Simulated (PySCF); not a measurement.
# C3H8ClPPd: ligand-field states

Aim: compute the ligand-field states of C3H8ClPPd (`[PH3]->[Pd+]12([Cl])<-[CH2]=[CH]->1[CH2-]->2`).

Programs: PySCF 2.14.0, with routines of our own; each step states its level. All values are computed. Atoms count from 0.

## 1. The system as given

14 atoms, charge 0, states of the metal's open shell are computed; geometry from: GFN2-xTB, shaken.

## 2. Relaxing the molecule at B3LYP-D3(BJ)/def2-SVP

The job: settings as JSON, then the geometry in Å.

```
{"job": {"xc": "B3LYP", "basis": "def2-SVP", "d3": "d3bj", "grid": 1, "maxiter": 40, "kind": "geom"}, "charge": 0, "metal": "Pd", "open_shell": "d8"}
Pd     0.222360     0.189170    -0.317400
C      1.511750     0.528350     1.303760
C      0.807600    -0.633450     1.529120
C     -0.607950    -0.610790     1.482100
H      1.117510     1.469350     1.687280
H      2.620140     0.473180     1.259450
H      1.297150    -1.631870     1.497440
H     -1.128240     0.239910     1.867890
H     -1.146380    -1.553260     1.511370
Cl     1.297980     1.328660    -1.968090
P     -1.253720     0.015240    -2.045560
H     -0.718670    -0.494590    -3.205790
H     -1.620860     1.242420    -2.588240
H     -2.483450    -0.589540    -2.135830
```

Run with:

```sh
$ OMP_NUM_THREADS=1 python lf_run.py task.json out
```

This one command runs all jobs of the session in turn.

The log of the run:

```text
step   0  E = -1048.36701095  max force = 0.039763
step   1  E = -1048.37781308  max force = 0.010387
step   2  E = -1048.37860881  max force = 0.006228
step   3  E = -1048.37901637  max force = 0.002022
step   4  E = -1048.37911191  max force = 0.001677
step   5  E = -1048.37914561  max force = 0.001366
step   6  E = -1048.37911336  max force = 0.001649
step   7  E = -1048.37908873  max force = 0.001284
step   8  E = -1048.37911215  max force = 0.000850
step   9  E = -1048.37913572  max force = 0.000514
step  10  E = -1048.37915370  max force = 0.000401
optimisation converged
```

Wall time 6.2 min (1 thread of Intel Xeon at 2.50GHz, shared host); peak memory 0.6 GiB.

The steps of the relaxation:

```csv
step,energy from step 0 (eV),largest force component (eV/Å)
0,0.0000,2.0447
1,-0.2939,0.5341
2,-0.3156,0.3203
3,-0.3267,0.1040
4,-0.3293,0.0862
5,-0.3302,0.0702
6,-0.3293,0.0848
7,-0.3287,0.0660
8,-0.3293,0.0437
9,-0.3299,0.0264
10,-0.3304,0.0206
```

Distances of close pairs at the start and the end, largest changes first:

```csv
bond,before (Å),after (Å),change (Å)
Pd0–C1,2.099,2.191,+0.092
Pd0–Cl9,2.276,2.354,+0.078
Pd0–C2,2.104,2.162,+0.058
P10–H13,1.373,1.423,+0.050
P10–H11,1.376,1.416,+0.040
Pd0–P10,2.279,2.317,+0.037
C1–C2,1.377,1.407,+0.029
C3–H7,1.069,1.096,+0.026
```

The end geometry stands in the next job.

```csv
at the end point,value
point group (found at 0.08 Å tolerance),C1
"rotational constants (GHz, main isotopes)","2.046, 1.416, 0.870"
dipole moment (D),5.26
```

## 3. Ligand-field states: state-averaged CASSCF

The job: settings as JSON, then the geometry in Å.

```
{"job": {"kind": "lf", "basis": {"metal": "x2c-TZVPall", "ligand": "x2c-SVPall"}, "nevpt": true, "tol": 5}, "charge": 0, "metal": "Pd", "open_shell": "d8"}
Pd     0.000000     0.000000     0.000000
C      1.251696    -0.000000     1.798620
C     -0.052297    -0.416937     2.121172
C     -1.153135     0.406864     1.782691
H      1.518626     1.061524     1.805944
H      2.081593    -0.707198     1.852028
H     -0.230054    -1.470681     2.362860
H     -1.061617     1.496587     1.850788
H     -2.166544     0.011543     1.889978
Cl     1.689031    -0.266790    -1.617328
P     -1.519665     0.156389    -1.741835
H     -1.579817    -0.968569    -2.599843
H     -1.283865     1.164780    -2.707233
H     -2.917575     0.358278    -1.568933
```

Level: state-averaged CASSCF of the metal d shell, SC-NEVPT2 on the averaged canonical orbitals, state-interaction spin-orbit coupling.

The log of the run:

```text
basis functions 181, electrons 104, active (8e, 5o)
stage 1: DIIS on the effective Fock matrix, level shift 0.30
cycle   1  E = -5962.5399905199  dE = -5.963e+03  max|g| = 4.512e-01
cycle   2  E = -5962.3456636084  dE =  1.943e-01  max|g| = 5.238e-01
cycle   3  E = -5962.6570327261  dE = -3.114e-01  max|g| = 6.015e-01
cycle   4  E = -5962.9594769175  dE = -3.024e-01  max|g| = 1.362e-01
cycle   5  E = -5963.0085517969  dE = -4.907e-02  max|g| = 2.868e-02
cycle   6  E = -5963.0137624728  dE = -5.211e-03  max|g| = 2.795e-02
cycle   7  E = -5963.0168099842  dE = -3.048e-03  max|g| = 1.485e-02
cycle   8  E = -5963.0171515405  dE = -3.416e-04  max|g| = 4.914e-03
cycle   9  E = -5963.0175478981  dE = -3.964e-04  max|g| = 3.575e-03
cycle  10  E = -5963.0177126380  dE = -1.647e-04  max|g| = 3.038e-03
cycle  11  E = -5963.0177896105  dE = -7.697e-05  max|g| = 2.668e-03
cycle  12  E = -5963.0178567119  dE = -6.710e-05  max|g| = 2.351e-03
cycle  13  E = -5963.0178995943  dE = -4.288e-05  max|g| = 1.877e-03
cycle  14  E = -5963.0177804373  dE =  1.192e-04  max|g| = 3.580e-03
cycle  15  E = -5963.0168291824  dE =  9.513e-04  max|g| = 9.559e-03
cycle  16  E = -5963.0099244143  dE =  6.905e-03  max|g| = 2.196e-02
cycle  17  E = -5962.9924622243  dE =  1.746e-02  max|g| = 5.424e-02
stage 2: quasi-Newton rotations from the point of smallest gradient
cycle  19  E = -5963.0179349905  dE = -3.540e-05  max|g| = 1.477e-03
cycle  20  E = -5963.0179523686  dE = -1.738e-05  max|g| = 1.637e-03
cycle  21  E = -5963.0179590623  dE = -6.694e-06  max|g| = 5.138e-04
cycle  22  E = -5963.0179615707  dE = -2.508e-06  max|g| = 2.439e-04
cycle  23  E = -5963.0179621666  dE = -5.960e-07  max|g| = 1.063e-04
cycle  24  E = -5963.0179622756  dE = -1.090e-07  max|g| = 3.994e-05
cycle  25  E = -5963.0179622909  dE = -1.531e-08  max|g| = 1.850e-05
cycle  26  E = -5963.0179622938  dE = -2.873e-09  max|g| = 7.620e-06
converged average energy = -5963.0179622938

 mult deg   label        CASSCF/cm-1   NEVPT2/cm-1
   1   1   1G                  0.0           0.0
   3   1   3F              14648.6       38544.9
   3   1   3F              15901.2       39138.9
   3   1   3P              19808.0       39845.1
   1   1   1D              22400.7       44188.2
   1   1   1G              24917.6       44310.8
   1   1   1G              23258.8       44623.1
   3   1   3F              19464.8       44744.4
   1   1   1G              27152.3       49981.4
   3   1   3F              46718.2       78703.3
   3   1   3F              47625.5       80288.0
   3   1   3F              50552.0       83492.7
   1   1   1D              55928.4       86703.3
   3   1   3F              54734.5       87778.7
   1   1   1G              59222.5       88565.5
   1   1   1D              59889.8       89296.5
   3   1   3P              59080.0       90044.9
   1   1   1G              63966.5       94529.0
   1   1   1D              63580.0       94854.6
   3   1   3P              62233.5       95185.9
   1   1   1G              65258.9       96301.3
   1   1   1G              67344.7       98881.6
   1   1   1G              69260.9      102146.9
   1   1   1G              69961.3      103284.4
   1   1   1S              87127.1      114624.0

spin-orbit levels / cm-1
      0.00  x1  1G 1.00
  37577.43  x1  3F 0.57 3F 0.38 3P 0.04
  37615.69  x1  3F 0.61 3F 0.37
  38207.01  x1  3F 0.93
  38506.14  x1  3F 0.71 3P 0.21 3F 0.03
  39150.64  x1  3P 0.40 3F 0.31 3F 0.24
  39557.01  x1  3F 0.50 3F 0.26 3P 0.18
  39700.33  x1  3P 0.94
  40462.60  x1  3P 0.60 3F 0.31 3F 0.05
  40672.14  x1  3P 0.51 3F 0.37 3F 0.11
  43375.39  x1  1D 0.52 3F 0.39 1G 0.04
  44263.04  x1  3F 0.38 1G 0.34 1G 0.22
  44371.79  x1  1G 0.52 3F 0.21 1G 0.15
  45390.50  x1  3F 0.76 1G 0.19
  45735.82  x1  3F 0.55 1G 0.29 1D 0.09
  46006.25  x1  3F 0.56 1D 0.27 1G 0.14
  50229.30  x1  1G 0.98
  77940.07  x1  3F 0.74 3F 0.24
  77982.13  x1  3F 0.77 3F 0.21
  78494.47  x1  3F 0.94 3F 0.04
  79890.77  x1  3F 0.89 3F 0.07
  80501.31  x1  3F 0.65 3F 0.18 3F 0.15
  80957.72  x1  3F 0.75 3F 0.23
  83335.22  x1  3F 0.86 1D 0.06 3F 0.05
  83697.91  x1  3F 0.86 3F 0.06 3F 0.05
  83902.88  x1  3F 0.82 3F 0.10 3F 0.05
  86212.74  x1  1D 0.73 3P 0.13 3F 0.06
  87413.10  x1  3F 0.66 1G 0.17 1D 0.07
  87684.61  x1  3F 0.91
  87843.68  x1  3F 0.77 1D 0.08 1G 0.06
```

Run time: 53 s. Hardware: 1 thread of Intel Xeon at 2.50GHz, shared host; peak memory 0.68 GiB.

Warnings kept with the result: an active orbital is not mainly the metal shell.

An active orbital is only 56 % metal, under the run's own bar for a metal shell, so levels, ζ, ground spin and magnetism of this run may not be those of the metal's shell and are not read here.

## 4. Summary of results

| quantity | value |
| --- | --- |
| point group | C1 |
| rotational constants (main isotopes) | 2.05, 1.42, 0.87 GHz |

Over 10 steps the energy fell by 0.330 eV; of the close pairs, Pd0–C1 changed most, 2.099 to 2.191 Å. No frequency check was run at this level, so the end point may be a saddle. Step 3 is set aside: its active space failed the test for the metal's shell.
